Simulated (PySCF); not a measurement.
# C₄H₁₂CrS: magnetic properties

Programs: PySCF 2.14.0, with routines of our own; each step states its level. All values are computed. Atoms count from 0.

## Step 1: The system as given

18 atoms, charge 0, multiplicity 1; geometry from: GFN2-xTB.

## Step 2: Magnetic properties: GIAO PBE0/def2-SVP Cr:def2-TZVP

Job settings and geometry (Å):

```
{"job": {"kind": "mag", "xc": "PBE0", "basis": {"default": "def2-SVP", "Cr": "def2-TZVP"}}, "charge": 0, "multiplicity": 1}
Cr    -0.135190    -0.142970     0.542370
S      0.126670     0.098400     2.572870
C      1.911060    -0.000940    -0.087610
H      2.443610     0.781030     0.450410
H      1.970370     0.216700    -1.153840
H      2.439830    -0.932520     0.099910
C      0.004930     1.901940    -0.088050
H     -0.225920     1.978630    -1.150500
H      0.971550     2.370170     0.080160
H     -0.733050     2.476620     0.469230
C     -2.060300     0.176070    -0.120710
H     -2.585860     1.113380     0.050670
H     -2.602180    -0.595600     0.452970
H     -2.157590    -0.055150    -1.188250
C      0.169570    -2.055270    -0.148540
H     -0.828020    -2.499600     0.016830
H      0.878460    -2.667360     0.410900
H      0.412050    -2.163520    -1.208830
```

With the program's defaults for keys left out, this is: GIAO PBE0/def2-SVP Cr:def2-TZVP magnetisability, rotational g tensor and spin-rotation constants, non-relativistic, gas phase.

Launch:

```console
$ OMP_NUM_THREADS=1 python excited_run.py task.json out
```

The driver reads the jobs from task.json and runs them one after another.

**Question.** How long does this first job take on 1 thread of Arm Neoverse V1, shared host, and how much memory does it need?

About 48 s, with a peak of 1.1 GiB.
